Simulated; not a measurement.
# Ga2Ag: which structure is lowest, part 3 of 4

2 trial structures of Ga2Ag are relaxed, then compared.

DFT PBE, scalar-relativistic, plane waves, PAW. The steps go on from the part before.

## Step 4: Full relaxation (candidate A)

File input.yaml:

```yaml
crystal:
  lattice:
    - [2.1812157236, 1.2593254852, 3.7268777192]
    - [-2.1812157236, 1.2593254852, 3.7268777192]
    - [0.0, -2.5186509704, 3.7268777192]
  atoms:
    - { symbol: Ga, position: [0.7576265339, 0.7576265339, 0.7576265339] }
    - { symbol: Ga, position: [0.2423734661, 0.2423734661, 0.2423734661] }
    - { symbol: Ag, position: [0.0, 0.0, 0.0] }
basis:
  ecutwfc: 420
kpoints:
  mp_grid: { grid: [12, 12, 12] }
hamiltonian:
  xc: pbe
scf:
  occupations: { method: gaussian, width: 0.1 }
output:
  forces: true
  stress: true
  eigenvalues: true
relax:
  adjacent_minimum: "off"
  f_tol: 0.01
  max_steps: 80
  cell: { stress_tol: 0.05 }
```

On the command line:

```
$ dft run input.yaml --threads 1 --pin off --max-ram 2560MiB --backend cpu --events-out ev --progress --plain --runs-dir out
```

The program printed:

```text
Warning: RAYON_NUM_THREADS=1 ignored (pool sized by the plan → 1); use --threads N
Engine: dft, x86_64-unknown-linux-gnu
Pseudopotentials: kind: paw
Pseudopotential: Ga, paw, valence charge 13, recommended cutoff 420 eV (normal), Ga.paw
Pseudopotential: Ag, paw, valence charge 19, recommended cutoff 420 eV (normal), Ag.paw
Functional definition: PBE
  parameter kappa = 0.804
  parameter beta = 0.06672455060314922
  exchange = pbe_x(kappa = kappa, mu = beta*pi^2/3)
  correlation = pbe_c(beta = beta)
Crystal: 3 atoms, lattice volume = 61.423 Å³
Basis set: ecut = 420 eV, 1207 PW (Γ), exchange–correlation on 64×64×64 points (8 copies of the dense FFT grid, shifted against one another)
Bands: 27, of which v1, the nominal top of the filled ones, is band 23 counted from 1 (22 counted from 0)
Symmetry: 12 space group operations
Space group: R-3m (ITA 166), of the structure as read, at distance tolerance 3.9e-5 Å
k-points: 189 of 1728
Non-local potential: Ga, projectors of the file, l = 0: 2, l = 1: 2, l = 2: 3, l = 3: 1
Non-local potential: Ag, projectors of the file, l = 0: 3, l = 1: 2, l = 2: 2, l = 3: 1
PAW form: soft (Blöchl's): semilocal exchange-correlation on the pseudo side does not see the compensation charge
PAW one-centre angular grid: Ga, 590 points (default); XC on 64 Gauss nodes
PAW one-centre angular grid: Ag, 590 points (default); XC on 64 Gauss nodes
Initial density: superposition of atomic densities (neutral atoms: chi_scale 0, normalization atom), corrected by the library's trained network
Initial wavefunctions: pseudopotential atomic-orbital guess
Functional: x = pbe(κ = 0.804, μ = 0.2195149727645171), c = pbe(β = 0.06672455060314922)
SCF iter   1: F=—  HF=-15156.530145 eV  |F-HF|=—  |Δ(HF+E_count)|=         —  Δρ=2.82e-3  dr2=5.95e-3  ethr=1.77e-3  ⟨swp⟩=5.3  Hψ=18296  notcnv=0
preconditioner: auto → LDOS  [metal: Δε(μ)=0.040 eV  Ē_g=13.997 eV  σ=0.100 eV  W_gap=0.22  n_scr=14 (ndim 8)  ℏωp=28.8 eV  f_vac=0.053  D(μ)=1.34/eV (n_scr^D=8)  β→1.0]
SCF iter   2: F=—  HF=-15156.531163 eV  |F-HF|=—  |Δ(HF+E_count)|=   1.02e-3  Δρ=3.34e-3  dr2=5.52e-3  ethr=1.32e-5  ⟨swp⟩=2.0  Hψ=10923  notcnv=0  defer=1
SCF iter   3: F=—  HF=-15156.529808 eV  |F-HF|=—  |Δ(HF+E_count)|=   1.35e-3  Δρ=3.44e-4  dr2=4.56e-5  ethr=1.23e-5  ⟨swp⟩=2.0  Hψ=8798  notcnv=0  defer=2
SCF iter   4: F=—  HF=-15156.529835 eV  |F-HF|=—  |Δ(HF+E_count)|=   2.66e-5  Δρ=8.78e-5  dr2=3.11e-6  ethr=1.01e-7  ⟨swp⟩=2.0  Hψ=9270  notcnv=0  defer=2
SCF iter   5: F=—  HF=-15156.529834 eV  |F-HF|=—  |Δ(HF+E_count)|=   1.13e-6  Δρ=4.26e-5  dr2=5.82e-7  ethr=6.90e-9  ⟨swp⟩=2.0  Hψ=8508  notcnv=0  defer=2
SCF iter   6: F=-15156.529834 eV  HF=-15156.529834 eV  |F-HF|=2.66e-9  |Δ(HF+E_count)|=   7.98e-8  Δρ=9.69e-6  dr2=3.68e-8  ethr=2.22e-10  ⟨swp⟩=4.1  Hψ=22367  notcnv=0
SCF 1 converged in 6 iterations: F = -15156.529834 eV  dr2 = 3.68e-8
relax step   1: F+E_penalty+E_count = -15156.52983374 eV  Δ(F+E_penalty+E_count) = +0.000e0 eV  max|allowed force component| = 7.534e-2 eV/Å  Δτ_max = 0.0000 Å  P = -0.367 GPa  Ω = 61.423 Å³  (6 SCF iters, dr2 threshold 1.00e-7 eV, accepted)
Crystal: 3 atoms, lattice volume = 60.977 Å³
Initial density: handed on by an earlier stage of this run
Initial wavefunctions: those handed on with the density
iter 1 solved again at ethr=2.80e-6 eV; its pass at ethr=3.10e-3 eV (dr2=1.26e-3 eV) is discarded
SCF iter   1: F=—  HF=-15156.534189 eV  |F-HF|=—  |Δ(HF+E_count)|=         —  Δρ=2.12e-3  dr2=1.20e-3  ethr=2.80e-6  ⟨swp⟩=1.9  Hψ=25762  notcnv=0
preconditioner: auto → LDOS  [metal: Δε(μ)=0.008 eV  Ē_g=14.026 eV  σ=0.100 eV  W_gap=0.04  n_scr=14 (ndim 8)  ℏωp=28.9 eV  f_vac=0.051  D(μ)=1.36/eV (n_scr^D=14)  β→1.0]
SCF iter   2: F=—  HF=-15156.534190 eV  |F-HF|=—  |Δ(HF+E_count)|=   5.68e-7  Δρ=1.09e-3  dr2=5.95e-4  ethr=2.66e-6  ⟨swp⟩=2.0  Hψ=9127  notcnv=0
SCF iter   3: F=—  HF=-15156.534058 eV  |F-HF|=—  |Δ(HF+E_count)|=   1.32e-4  Δρ=3.56e-4  dr2=6.70e-5  ethr=1.32e-6  ⟨swp⟩=2.0  Hψ=9335  notcnv=0
SCF iter   4: F=—  HF=-15156.534042 eV  |F-HF|=—  |Δ(HF+E_count)|=   1.53e-5  Δρ=5.31e-5  dr2=2.36e-6  ethr=1.49e-7  ⟨swp⟩=2.1  Hψ=6739  notcnv=0
SCF iter   5: F=-15156.534042 eV  HF=-15156.534042 eV  |F-HF|=1.71e-7  |Δ(HF+E_count)|=   3.32e-7  Δρ=2.12e-5  dr2=1.60e-7  ethr=6.67e-10  ⟨swp⟩=6.0  Hψ=23671  notcnv=0
SCF 2 converged in 5 iterations: F = -15156.534042 eV  dr2 = 1.60e-7
relax step   2: F+E_penalty+E_count = -15156.53404179 eV  Δ(F+E_penalty+E_count) = -4.208e-3 eV  max|allowed force component| = 2.924e-2 eV/Å  Δτ_max = 0.0271 Å  P = +0.068 GPa  Ω = 60.977 Å³  energy of the carried Pulay correction = +1.363e-4 eV  (5 SCF iters, dr2 threshold 3.00e-7 eV, accepted)
Crystal: 3 atoms, lattice volume = 60.994 Å³
Basis set: ecut = 420 eV, 1243 PW (Γ), exchange–correlation on 64×64×64 points (8 copies of the dense FFT grid, shifted against one another)
iter 1 solved again at ethr=5.10e-6 eV; its pass at ethr=3.10e-3 eV (dr2=2.30e-3 eV) is discarded
SCF iter   1: F=—  HF=-15156.537090 eV  |F-HF|=—  |Δ(HF+E_count)|=         —  Δρ=3.90e-3  dr2=2.28e-3  ethr=5.10e-6  ⟨swp⟩=1.7  Hψ=29983  notcnv=0
preconditioner: auto → LDOS  [metal: Δε(μ)=0.004 eV  Ē_g=14.030 eV  σ=0.100 eV  W_gap=0.02  n_scr=14 (ndim 8)  ℏωp=28.9 eV  f_vac=0.052  D(μ)=1.56/eV (n_scr^D=14)  β→1.0]
SCF iter   2: F=—  HF=-15156.537154 eV  |F-HF|=—  |Δ(HF+E_count)|=   6.39e-5  Δρ=6.35e-4  dr2=1.65e-4  ethr=5.06e-6  ⟨swp⟩=2.0  Hψ=8412  notcnv=0
SCF iter   3: F=—  HF=-15156.537136 eV  |F-HF|=—  |Δ(HF+E_count)|=   1.84e-5  Δρ=2.49e-4  dr2=4.76e-5  ethr=3.68e-7  ⟨swp⟩=2.0  Hψ=8661  notcnv=0
SCF iter   4: F=—  HF=-15156.537119 eV  |F-HF|=—  |Δ(HF+E_count)|=   1.68e-5  Δρ=6.68e-5  dr2=3.04e-6  ethr=1.06e-7  ⟨swp⟩=2.0  Hψ=8617  notcnv=0
SCF iter   5: F=—  HF=-15156.537118 eV  |F-HF|=—  |Δ(HF+E_count)|=   8.73e-7  Δρ=3.03e-5  dr2=2.88e-7  ethr=6.75e-9  ⟨swp⟩=2.0  Hψ=8795  notcnv=0
SCF iter   6: F=-15156.537118 eV  HF=-15156.537118 eV  |F-HF|=5.28e-8  |Δ(HF+E_count)|=   6.18e-8  Δρ=1.46e-5  dr2=8.46e-8  ethr=3.85e-10  ⟨swp⟩=5.7  Hψ=22713  notcnv=0
SCF 3 converged in 6 iterations: F = -15156.537118 eV  dr2 = 8.46e-8
relax step   3: F+E_penalty+E_count = -15156.53711818 eV  Δ(F+E_penalty+E_count) = -3.076e-3 eV  max|allowed force component| = 2.660e-2 eV/Å  Δτ_max = 0.0545 Å  P = +0.097 GPa  Ω = 60.994 Å³  energy of the carried Pulay correction = +1.311e-4 eV  (6 SCF iters, dr2 threshold 1.73e-7 eV, accepted)
Crystal: 3 atoms, lattice volume = 61.061 Å³
iter 1 solved again at ethr=5.08e-8 eV; its pass at ethr=3.10e-3 eV (dr2=2.29e-5 eV) is discarded
SCF iter   1: F=—  HF=-15156.537335 eV  |F-HF|=—  |Δ(HF+E_count)|=         —  Δρ=2.30e-4  dr2=2.44e-5  ethr=5.08e-8  ⟨swp⟩=3.5  Hψ=29291  notcnv=0
preconditioner: auto → LDOS  [metal: Δε(μ)=0.014 eV  Ē_g=14.022 eV  σ=0.100 eV  W_gap=0.08  n_scr=14 (ndim 8)  ℏωp=28.9 eV  f_vac=0.052  D(μ)=1.56/eV (n_scr^D=14)  β→1.0]
SCF iter   2: F=—  HF=-15156.537335 eV  |F-HF|=—  |Δ(HF+E_count)|=   8.45e-7  Δρ=1.46e-4  dr2=1.15e-5  ethr=5.08e-8  ⟨swp⟩=2.0  Hψ=9159  notcnv=0
SCF iter   3: F=—  HF=-15156.537332 eV  |F-HF|=—  |Δ(HF+E_count)|=   2.97e-6  Δρ=3.31e-5  dr2=6.06e-7  ethr=2.56e-8  ⟨swp⟩=2.0  Hψ=9154  notcnv=0
SCF iter   4: F=-15156.537332 eV  HF=-15156.537332 eV  |F-HF|=3.58e-8  |Δ(HF+E_count)|=   8.48e-8  Δρ=8.58e-6  dr2=4.47e-8  ethr=2.63e-10  ⟨swp⟩=6.0  Hψ=25612  notcnv=0
SCF 4 converged in 4 iterations: F = -15156.537332 eV  dr2 = 4.47e-8
relax step   4: F+E_penalty+E_count = -15156.53733151 eV  Δ(F+E_penalty+E_count) = -2.133e-4 eV  max|allowed force component| = 9.671e-3 eV/Å  Δτ_max = 0.0027 Å  P = +0.035 GPa  Ω = 61.061 Å³  energy of the carried Pulay correction = +1.107e-4 eV  (4 SCF iters, dr2 threshold 1.18e-7 eV, accepted)
Crystal: 3 atoms, lattice volume = 61.100 Å³
iter 1 solved again at ethr=1.93e-8 eV; its pass at ethr=3.10e-3 eV (dr2=8.69e-6 eV) is discarded
SCF iter   1: F=—  HF=-15156.537366 eV  |F-HF|=—  |Δ(HF+E_count)|=         —  Δρ=1.04e-4  dr2=7.69e-6  ethr=1.93e-8  ⟨swp⟩=3.0  Hψ=28171  notcnv=0
preconditioner: auto → LDOS  [metal: Δε(μ)=0.018 eV  Ē_g=14.019 eV  σ=0.100 eV  W_gap=0.10  n_scr=14 (ndim 8)  ℏωp=28.9 eV  f_vac=0.052  D(μ)=1.57/eV (n_scr^D=14)  β→1.0]
SCF iter   2: F=—  HF=-15156.537366 eV  |F-HF|=—  |Δ(HF+E_count)|=   3.83e-7  Δρ=8.32e-5  dr2=3.71e-6  ethr=1.71e-8  ⟨swp⟩=2.0  Hψ=9168  notcnv=0
SCF iter   3: F=—  HF=-15156.537365 eV  |F-HF|=—  |Δ(HF+E_count)|=   8.90e-7  Δρ=1.79e-5  dr2=1.91e-7  ethr=8.23e-9  ⟨swp⟩=2.0  Hψ=9158  notcnv=0
SCF iter   4: F=-15156.537365 eV  HF=-15156.537365 eV  |F-HF|=4.35e-9  |Δ(HF+E_count)|=   2.78e-8  Δρ=3.85e-6  dr2=9.73e-9  ethr=4.06e-11  ⟨swp⟩=4.0  Hψ=25202  notcnv=0
SCF 5 converged in 4 iterations: F = -15156.537365 eV  dr2 = 9.73e-9
relax step   5: F+E_penalty+E_count = -15156.53736500 eV  Δ(F+E_penalty+E_count) = -3.348e-5 eV  max|allowed force component| = 2.415e-4 eV/Å  Δτ_max = 0.0006 Å  P = -0.000 GPa  Ω = 61.100 Å³  energy of the carried Pulay correction = +9.860e-5 eV  (4 SCF iters, dr2 threshold 1.83e-8 eV, accepted)
Basis set: ecut = 420 eV, 1243 PW (Γ), exchange–correlation on 60×60×60 points (8 copies of the dense FFT grid, shifted against one another)
Initial wavefunctions: pseudopotential atomic-orbital guess (no wavefunctions were taken with the density)
iter 1 solved again at ethr=1.00e-8 eV; its pass at ethr=3.10e-3 eV (dr2=4.52e-6 eV) is discarded
SCF iter   1: F=—  HF=-15156.536688 eV  |F-HF|=—  |Δ(HF+E_count)|=         —  Δρ=2.53e-4  dr2=1.04e-6  ethr=1.00e-8  ⟨swp⟩=3.8  Hψ=34204  notcnv=0
preconditioner: auto → LDOS  [metal: Δε(μ)=0.018 eV  Ē_g=14.018 eV  σ=0.100 eV  W_gap=0.10  n_scr=14 (ndim 8)  ℏωp=28.9 eV  f_vac=0.052  D(μ)=1.57/eV (n_scr^D=14)  β→1.0]
SCF iter   2: F=—  HF=-15156.537233 eV  |F-HF|=—  |Δ(HF+E_count)|=   5.45e-4  Δρ=9.66e-6  dr2=4.33e-8  ethr=2.31e-9  ⟨swp⟩=2.3  Hψ=8547  notcnv=0
SCF iter   3: F=—  HF=-15156.537233 eV  |F-HF|=—  |Δ(HF+E_count)|=   1.12e-8  Δρ=9.43e-6  dr2=3.01e-8  ethr=9.62e-11  ⟨swp⟩=2.0  Hψ=8637  notcnv=0
SCF iter   4: F=—  HF=-15156.537233 eV  |F-HF|=—  |Δ(HF+E_count)|=   2.26e-8  Δρ=1.59e-6  dr2=1.77e-9  ethr=6.68e-11  ⟨swp⟩=2.0  Hψ=8572  notcnv=0
SCF iter   5: F=—  HF=-15156.537233 eV  |F-HF|=—  |Δ(HF+E_count)|=  3.67e-10  Δρ=7.78e-7  dr2=3.29e-10  ethr=3.94e-12  ⟨swp⟩=2.0  Hψ=8596  notcnv=0
SCF iter   6: F=—  HF=-15156.537233 eV  |F-HF|=—  |Δ(HF+E_count)|=  9.09e-12  Δρ=4.03e-7  dr2=8.17e-11  ethr=1.00e-12  ⟨swp⟩=2.0  Hψ=9157  notcnv=0
SCF iter   7: F=-15156.537233 eV  HF=-15156.537233 eV  |F-HF|=1.82e-12  |Δ(HF+E_count)|=  1.27e-11  Δρ=6.55e-8  dr2=2.58e-12  ethr=1.00e-12  ⟨swp⟩=5.1  Hψ=22721  notcnv=0
SCF 6 converged in 7 iterations: F = -15156.537233 eV  dr2 = 2.58e-12
relax step   6: F+E_penalty+E_count = -15156.53723275 eV  Δ(F+E_penalty+E_count) = +1.322e-4 eV  max|allowed force component| = 1.462e-4 eV/Å  Δτ_max = 0.0000 Å  P = -0.001 GPa  Ω = 61.100 Å³  stress off target by 1.59e-2 GPa  SCF on the basis re-selected at this cell (its energy is not comparable with the rows above)  (7 SCF iters)
basis re-selected at this cell: Δ(F+E_penalty+E_count) = +1.322e-4 eV, ΔP = -0.000 GPa vs the last step (what re-selecting the basis moved, of the pressure what is left beyond the Pulay correction that the steps carried, after the strain that the cell walked since its last selection, with what the two solves' SCF thresholds leave and, on support functions, any second-order correction that the steps lacked; it is no measure of the basis error at this ecutwfc). The dense FFT grid was sized anew with the basis: this SCF ran on 30×30×30 points, the steps before it on 32×32×32, so part of this shift can come from that change (see relax.cell in the input reference). This SCF's stress stands 1.59e-2 GPa from its target on what of the cell is left free (relax.cell.stress_tol is 5.00e-2 GPa) and its largest allowed force component is 1.46e-4 eV/Å (relax.f_tol is 1.00e-2 eV/Å): within both
SCF converged after 7 iterations
Free energy (F): -15156.537233 eV
Harris-Foulkes:  -15156.537233 eV  (|F-HF|=1.82e-12)
Internal energy: -15156.529383 eV  (E = F + TS)
E sigma→0 (E₀):  -15156.533308 eV
Entropy (-TS):   -0.007850 eV (-2.617 meV/atom)
Fermi energy:    10.533246 eV
--- Per-component energies (eV) ---
  E_band       = -430.121761
  E_kinetic    = 755.423670
  E_local      = -6688.972494  (includes V_loc(G=0)·N_el)
  E_nonlocal   = 923.644823
  E_hartree    = 3077.159644
  E_xc         = -323.215951
  E_vxc        = -350.781076  (∫ρ·V_xc dr)
  E_paw        = -7873.452183  (= ΣΔE_a)
  E_vpaw       = -1223.755950  (= ΣTr[D̂ρ^β])
  E_aug_tail   = 0.000045  (compensation charges beyond the density's cutoff)
  E_ewald      = -5027.116937
  E_smearing   = -0.007850  (= −TS)
  E_closure    = 0.000000  (closes the sum)
  Σ components = -15156.537233   (vs F -15156.537233, Δ=0.00e0)
--- Forces (eV/Å), atoms counted from 1 ---
  atom   1  Ga     0.00000000    -0.00000000     0.00014617
  atom   2  Ga    -0.00000000     0.00000000    -0.00014617
  atom   3  Ag     0.00000000     0.00000000     0.00000000
  max |Σ_I F_I| component: 9.25e-18 eV/Å
--- Stress (GPa, compression-positive) ---
        0.006960       0.000000       0.000000
        0.000000       0.006960       0.000000
        0.000000       0.000000      -0.015862
  P = ⅓ Tr σ = -0.0006 GPa (-0.006 kbar)
--- Band table (eV; the first three rows and the last of 189) ---
  k-point 0: bands = ["-82.3736", "-45.8306", "-45.8306", "-45.8306", "-4.4542", "-4.4542", "-4.3948", "-4.3948", "-4.3947", "-4.2805", "-4.2805", "-4.2789", "-4.1965", "-4.1965", "0.7543", "4.7129", "4.7193", "4.7193", "5.4054", "5.4054", "9.6641", "13.1559", "13.1984", "13.1984", "14.6231", "14.6974", "14.6974"]
  k-point 1: bands = ["-82.3736", "-45.8306", "-45.8306", "-45.8306", "-4.4499", "-4.4498", "-4.3944", "-4.3927", "-4.3926", "-4.2822", "-4.2814", "-4.2804", "-4.2011", "-4.2010", "0.8351", "4.6636", "4.7320", "4.7374", "5.4001", "5.4003", "9.5823", "12.5570", "12.9421", "12.9853", "14.7445", "14.7888", "14.9920"]
  k-point 2: bands = ["-82.3736", "-45.8307", "-45.8306", "-45.8306", "-4.4371", "-4.4370", "-4.3923", "-4.3865", "-4.3863", "-4.2873", "-4.2860", "-4.2839", "-4.2144", "-4.2143", "1.0744", "4.5199", "4.7806", "4.7850", "5.3889", "5.3895", "9.1366", "11.8782", "12.5191", "12.5682", "14.6804", "14.6826", "14.8356"]
  k-point 188: bands = ["-82.3736", "-45.8310", "-45.8307", "-45.8307", "-4.3542", "-4.3400", "-4.3400", "-4.3366", "-4.3366", "-4.3267", "-4.3267", "-4.3260", "-4.3194", "-4.3194", "2.7659", "3.8300", "4.9250", "4.9250", "5.4295", "5.4295", "5.8999", "11.4908", "11.4908", "12.5654", "13.1017", "13.7419", "13.7419"]
--- Relaxed structure (5 steps of the walk, 5 accepted, 1 SCFs on fresh bases) ---
  F+E_penalty+E_count = -15156.53723275 eV   max|allowed force component| = 1.462e-4 eV/Å   (the final SCF, on the basis selected at the relaxed cell)
  cell:  # Å, volume = 61.1004 Å³
    - [2.207176182618535, 1.2743137631837418, 3.620589013294759]
    - [-2.207176182618535, 1.2743137631837418, 3.620589013294759]
    - [-7.63116343673348e-33, -2.548627526367483, 3.620589013294759]
  atoms:
    - { symbol: Ga, position: [0.7506193483445013, 0.7506193483445013, 0.7506193483445015] }
    - { symbol: Ga, position: [0.24938065165549864, 0.24938065165549864, 0.24938065165549866] }
    - { symbol: Ag, position: [-1.4548511151719265e-34, 8.997136000481254e-35, 4.977188842573822e-35] }
```

Wall time 77 s (1 thread of Intel Xeon Platinum 8488C (Sapphire Rapids), shared host); peak memory 0.58 GiB.

The steps of the relaxation:

```
step  E - E(step 1) (eV/cell)  largest force component (eV/Å)  pressure (GPa)  volume (Å³)
   1                   0.0000                          0.0753           -0.37        61.42
   2                  -0.0042                          0.0292            0.07        60.98
   3                  -0.0073                          0.0266            0.10        60.99
   4                  -0.0075                          0.0097            0.03        61.06
   5                  -0.0075                          0.0002            0.00        61.10
   6                  -0.0074                          0.0001            0.00        61.10
```

Step 1 is the start. Step 6 repeats the geometry before it on a plane-wave basis chosen anew for that cell, so its energy need not be comparable with the rows above.

Lengths and angles in the start's conventional setting:

|  | before | after | change |
| --- | --- | --- | --- |
| a (Å) | 4.362 | 4.414 | +1.2 % |
| b (Å) | 4.362 | 4.414 | +1.2 % |
| c (Å) | 11.181 | 10.862 | -2.9 % |
| volume (Å³/atom) | 20.47 | 20.37 | -0.5 % |
| shortest distance (Å) | 2.710 | 2.707 | -0.1 % |
| space group (0.01 Å) | R-3m | R-3m | same |

The run keeps the 12 symmetry operations of the start, so it could not have lowered the symmetry.

## Step 5: Candidate B: Li2Pt type (P6/mmm, No. 191)

The structure is hexagonal, space group P6/mmm (No. 191). Conventional cell: a = 4.649 Å, b = 4.649 Å, c = 2.955 Å, α = 90.00°, β = 90.00°, γ = 120.00°. Ga (site symmetry -6m2) has 5 Ga at 2.68 to 2.96 Å and 6 Ag at 3.06 Å as nearest neighbours. Ag (site symmetry 6/mmm) has 2 Ag at 2.96 Å and 12 Ga at 3.06 Å as nearest neighbours.

```
Ga Ag
1.0
     4.64871    0.00000    0.00000
    -2.32435    4.02590    0.00000
     0.00000    0.00000    2.95514
Ga Ag
2 1
Direct
  0.33333 0.66667 0.50000
  0.66667 0.33333 0.50000
  0.00000 0.00000 0.00000
```

## Step 6: Probe: one point at the start (candidate B)

File input.yaml:

```yaml
crystal:
  lattice:
    - [4.6487090814, 0.0, 0.0]
    - [-2.3243545407, 4.0259001594, 0.0]
    - [0.0, 0.0, 2.9551404349]
  atoms:
    - { symbol: Ga, position: [0.3333333333, 0.6666666667, 0.5] }
    - { symbol: Ga, position: [0.6666666667, 0.3333333333, 0.5] }
    - { symbol: Ag, position: [0.0, 0.0, 0.0] }
basis:
  ecutwfc: 420
kpoints:
  mp_grid: { grid: [6, 6, 6] }
hamiltonian:
  xc: pbe
scf:
  occupations: { method: gaussian, width: 0.1 }
  lower_state_search: "off"
output:
  forces: true
  stress: true
  eigenvalues: true
```

On the command line:

```
$ dft run input.yaml --threads 1 --pin off --max-ram 2560MiB --backend cpu --events-out ev --progress --plain --runs-dir out
```

The program printed (excerpt; [...] marks lines left out):

```text
Warning: RAYON_NUM_THREADS=1 ignored (pool sized by the plan → 1); use --threads N
[...]
[... 4 set-up lines as earlier in the session ...]
[...]
Crystal: 3 atoms, lattice volume = 55.306 Å³
[...]
Fermi energy:    12.115409 eV
[...]
--- Forces (eV/Å), atoms counted from 1 ---
  atom   1  Ga    -0.00000000     0.00000000     0.00000000
  atom   2  Ga    -0.00000000    -0.00000000     0.00000000
  atom   3  Ag     0.00000000     0.00000000     0.00000000
[...]
--- Stress (GPa, compression-positive) ---
        0.471545      -0.000000       0.000000
       -0.000000       0.471545       0.000000
        0.000000       0.000000       0.822298
  P = ⅓ Tr σ = 0.5885 GPa (5.885 kbar)
--- Band table (eV; the first three rows and the last of 28) ---
[... band rows left out ...]
[...]
```

Run time: 1.8 s. Hardware: 1 thread of Intel Xeon Platinum 8488C (Sapphire Rapids), shared host; peak memory 0.38 GiB.

The probe gives pressure 0.6 GPa, largest force 0.00 eV/Å, gap on this mesh none (metal). The gap decides the next run's mesh: 12×12×16 points.

(Part 3 of 4 ends here.)
